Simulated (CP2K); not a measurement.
**CH5FOSn (SMILES O[CH](F)[SnH3]) at GFN1-xTB**

Aim: the vertical ionisation energy of CH5FOSn at GFN1-xTB, from 2 runs. 

Program for the calculation: CP2K 2026.2.

2 further runs of the same task are left out: 2 set aside as unsound or not needed.

## Step 1: The molecule

CH5FOSn: 9 atoms, total charge 0, spin state singlet. SMILES: `O[CH](F)[SnH3]`. Geometry: a GFN2-xTB relaxation, a rough one for these elements and not checked as a minimum. This is one conformer, not always the lowest.

Bond lengths: O1–C2 1.365 Å, C2–F3 1.378 Å, C2–Sn4 2.238 Å, O1–H5 0.965 Å, C2–H6 1.092 Å, Sn4–H7 1.674 Å, Sn4–H8 1.668 Å, Sn4–H9 1.670 Å. Some angles: O1–C2–F3 109.7°, O1–C2–Sn4 113.2°, F3–C2–Sn4 109.7°, O1–C2–H6 107.5°, F3–C2–H6 106.3°, Sn4–C2–H6 110.1°, C2–O1–H5 109.3°, C2–Sn4–H7 109.7°, C2–Sn4–H8 109.5°, C2–Sn4–H9 113.5°.

## Step 2: The energy at GFN1-xTB

mol.inp reads:

```
&GLOBAL
  PROJECT mol
  RUN_TYPE ENERGY
  PRINT_LEVEL MEDIUM
&END GLOBAL

&FORCE_EVAL
  METHOD QUICKSTEP
  &DFT
    &QS
      METHOD XTB
      EPS_DEFAULT 1.0E-10
      &XTB
        GFN_TYPE TBLITE
        &TBLITE
          METHOD GFN1
        &END TBLITE
        CHECK_ATOMIC_CHARGES F
      &END XTB
    &END QS
    ! cluster boundary conditions
    &POISSON
      PERIODIC NONE
      POISSON_SOLVER ANALYTIC
    &END POISSON
    &SCF
      SCF_GUESS ATOMIC
      EPS_SCF 1.0E-06
      MAX_SCF 150
      ADDED_MOS 2
      &DIAGONALIZATION
        ALGORITHM STANDARD
      &END DIAGONALIZATION
      &MIXING
        METHOD DIRECT_P_MIXING
        ALPHA 0.4
      &END MIXING
    &END SCF
    &PRINT
      &MOMENTS
        PERIODIC F
        REFERENCE COM
        MAX_MOMENT 1
      &END MOMENTS
      &MO ON
        ENERGIES T
        OCCUPATION_NUMBERS T
        NDIGITS 6
        &EACH
          QS_SCF 0
        &END EACH
        ADD_LAST NUMERIC
      &END MO
      &HIRSHFELD OFF
      &END HIRSHFELD
    &END PRINT
  &END DFT
  ! structure
  &SUBSYS
    ! vacuum box
    &CELL
      ABC 19.3 20.2 19.4
      PERIODIC NONE
    &END CELL
    &COORD
      SCALED T
      O    0.58434067   0.54509827   0.45635387
      C    0.53591218   0.55154183   0.50716366
      F    0.49192098   0.60318342   0.49173634
      Sn   0.47442098   0.45919282   0.52488015
      H    0.56133653   0.54144975   0.41236160
      H    0.56310078   0.56563738   0.55426727
      H    0.43254637   0.43835124   0.45250335
      H    0.52791995   0.39681658   0.54339613
      H    0.41565933   0.46640025   0.58763840
    &END COORD
  &END SUBSYS
&END FORCE_EVAL
```

Launch:

```sh
$ OMP_NUM_THREADS=1 cp2k.psmp -i mol.inp -o mol.out
```

The program printed:

```text
CP2K| version string:                                       CP2K version 2026.2
[...]
 GLOBAL| Method name                                                        CP2K
[...]
 GLOBAL| Run type                                                         ENERGY
[...]
                             - Atoms:                                          9
[...]
                             - Spherical basis functions:                     31
[...]
 Number of electrons:                                                         26
[...]
  *** SCF run converged in    11 steps ***
[...]
  Fermi energy:                                                -0.24410850902421
[...]
 TB_DIPOLE| Moment [Debye]         -0.75768730      -2.25694680       0.20791482
 TB_DIPOLE| Derivative [a.u.]       0.00000000       0.00000000       0.00000000
[...]
 ENERGY| Total FORCE_EVAL ( QS ) energy [hartree]            -17.117469415106083
[...]
```

Run time: 0.28 s. Hardware: 1 thread of Arm Neoverse V1, shared host.

## Step 3: The doublet cation

molecule.inp reads:

```
&GLOBAL
    PROJECT_NAME molecule
    RUN_TYPE ENERGY
    PRINT_LEVEL MEDIUM
&END GLOBAL
&FORCE_EVAL
    METHOD QS
    &DFT
        CHARGE 1
        MULTIPLICITY 2
        UNRESTRICTED_KOHN_SHAM T
        &QS
            METHOD XTB
            EPS_DEFAULT 1.0E-10
            &XTB
                GFN_TYPE TBLITE
                &TBLITE
                    METHOD GFN1
                &END TBLITE
                CHECK_ATOMIC_CHARGES F
            &END XTB
        &END QS
        &POISSON
            PERIODIC NONE
            POISSON_SOLVER ANALYTIC
        &END POISSON
        &SCF
            SCF_GUESS ATOMIC
            EPS_SCF 1.0E-06
            MAX_SCF 150
            ADDED_MOS 4
            &DIAGONALIZATION
                ALGORITHM STANDARD
            &END DIAGONALIZATION
            &MIXING
                METHOD DIRECT_P_MIXING
                ALPHA 0.4
            &END MIXING
            &SMEAR ON
                METHOD FERMI_DIRAC
                ELECTRONIC_TEMPERATURE [K] 300
            &END SMEAR
        &END SCF
        &PRINT
            &MOMENTS
                PERIODIC F
                REFERENCE COM
                MAX_MOMENT 1
            &END MOMENTS
            &MO ON
                ENERGIES T
                OCCUPATION_NUMBERS T
                NDIGITS 6
                &EACH
                    QS_SCF 0
                &END EACH
                ADD_LAST NUMERIC
            &END MO
            &HIRSHFELD OFF
            &END HIRSHFELD
        &END PRINT
    &END DFT
    &SUBSYS
        &CELL
            ABC [angstrom] 19.3 20.2 19.4
            PERIODIC NONE
        &END CELL
        &COORD
            SCALED T
            O    0.58434067   0.54509827   0.45635387
            C    0.53591218   0.55154183   0.50716366
            F    0.49192098   0.60318342   0.49173634
            Sn   0.47442098   0.45919282   0.52488015
            H    0.56133653   0.54144975   0.41236160
            H    0.56310078   0.56563738   0.55426727
            H    0.43254637   0.43835124   0.45250335
            H    0.52791995   0.39681658   0.54339613
            H    0.41565933   0.46640025   0.58763840
        &END COORD
    &END SUBSYS
&END FORCE_EVAL
```

Launch:

```sh
$ OMP_NUM_THREADS=1 cp2k.psmp molecule.inp > molecule.out
```

The program printed:

```text
CP2K| version string:                                       CP2K version 2026.2
[...]
 GLOBAL| Method name                                                        CP2K
[...]
 GLOBAL| Run type                                                         ENERGY
[...]
                             - Atoms:                                          9
[...]
                             - Spherical basis functions:                     31
[...]
 Number of electrons:                                                         13
[...]
  *** SCF run converged in    15 steps ***
[...]
  Fermi energy:                                                -0.66122332596715
[...]
 TB_DIPOLE| Moment [Debye]          0.46791130      -0.83307892      -0.21276746
 TB_DIPOLE| Derivative [a.u.]       0.00000000       0.00000000       0.00000000
[...]
 ENERGY| Total FORCE_EVAL ( QS ) energy [hartree]            -16.577567928630582
[...]
```

Wall time 0.32 s (1 thread of Arm Neoverse V1, shared host).

## Step 4: What came out

At GFN1-xTB:

```
                                                  quantity         value
                             singlet CH5FOSn: total energy  -17.11747 Eh
singlet CH5FOSn: dipole moment (from atomic charges alone)        2.39 D
                              singlet CH5FOSn: HOMO energy     -11.57 eV
                              singlet CH5FOSn: LUMO energy      -5.75 eV
                            singlet CH5FOSn: HOMO–LUMO gap       5.82 eV
                              doublet cation: total energy  -16.57757 Eh
        doublet cation: HOMO energy (highest over α and β)     -18.13 eV
         doublet cation: LUMO energy (lowest over α and β)     -17.85 eV
        vertical ionisation energy (to the doublet cation)     14.691 eV
```

**Reading.** The vertical ionisation energy comes to 14.69 eV (339 kcal/mol). No empirical shift is applied, and without it xTB methods put this difference several eV too high. The dipole (singlet CH5FOSn) comes from point charges on the atoms alone, without atomic dipoles, so it is partial.
